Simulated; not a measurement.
# W2SeS3: the cost of one run

Computed with an electronic-structure code (DFT PBE, scalar-relativistic, plane waves, PAW, unless a step's input says otherwise).

1 further run of the same task is left out (set aside as unsound or not needed).

## (1) The structure to begin with

Symmetry: P4/mmm, No. 123, tetragonal system. Conventional cell: a = 3.706 Å, b = 3.706 Å, c = 11.735 Å, α = 90.00°, β = 90.00°, γ = 90.00°. Around W (site symmetry 4mm) lie 8 S at 3.19 to 3.27 Å. Se (site symmetry 4/mmm) is surrounded by 8 S at 3.36 Å and 4 Se at 3.71 Å. S (site symmetry 4mm) has 4 W at 3.19 Å in its first shell of neighbours. S (site symmetry 4/mmm) is surrounded by 8 W at 3.27 Å.

Structure file:

```cif
data_structure
_symmetry_space_group_name_H-M 'P 1'
_symmetry_Int_Tables_number 1
_cell_length_a 3.7060
_cell_length_b 3.7060
_cell_length_c 11.7351
_cell_angle_alpha 90.000
_cell_angle_beta 90.000
_cell_angle_gamma 90.000
_cell_volume 161.17
loop_
_atom_site_label
_atom_site_type_symbol
_atom_site_fract_x
_atom_site_fract_y
_atom_site_fract_z
_atom_site_occupancy
W1 W 0.00000 0.00000 0.33344 1
W2 W 0.00000 0.00000 0.66656 1
Se1 Se 0.00000 0.00000 0.00000 1
S1 S 0.50000 0.50000 0.17872 1
S2 S 0.50000 0.50000 0.50000 1
S3 S 0.50000 0.50000 0.82128 1
```

A structure generator made this guess: species swapped into a database cell of Pr3MgAl2 (P4/mmm, No. 123), with S on the Pr sites, Se on the Mg sites and W on the Al sites. Lengths come from tabulated atomic sizes and are only a guess.

## (2) Probe: one point on a coarse mesh

Input file input.yaml:

```yaml
crystal:
  lattice:
    - [3.70598774, 0.0, 0.0]
    - [0.0, 3.70598774, 0.0]
    - [0.0, 0.0, 11.73506096]
  atoms:
    - { symbol: W, position: [0.0, 0.0, 0.333442] }
    - { symbol: W, position: [0.0, 0.0, 0.666558] }
    - { symbol: Se, position: [0.0, 0.0, 0.0] }
    - { symbol: S, position: [0.5, 0.5, 0.17872] }
    - { symbol: S, position: [0.5, 0.5, 0.5] }
    - { symbol: S, position: [0.5, 0.5, 0.82128] }
basis:
  ecutwfc: 420
kpoints:
  mp_grid: { grid: [6, 6, 2] }
hamiltonian:
  xc: pbe
scf:
  occupations: { method: gaussian, width: 0.1 }
  lower_state_search: "off"
output:
  forces: true
  stress: true
  eigenvalues: true
```

Command:

```bash
dft run input.yaml --threads 1 --pin off --max-ram 2560MiB --backend cpu --events-out ev --progress --plain --runs-dir out
```

**Question.** How long does this run take on 1 thread of Intel Xeon at 2.50GHz (Skylake/Cascade Lake), shared host, and how much memory does it need?

About 18 s, with a peak of 0.46 GiB.
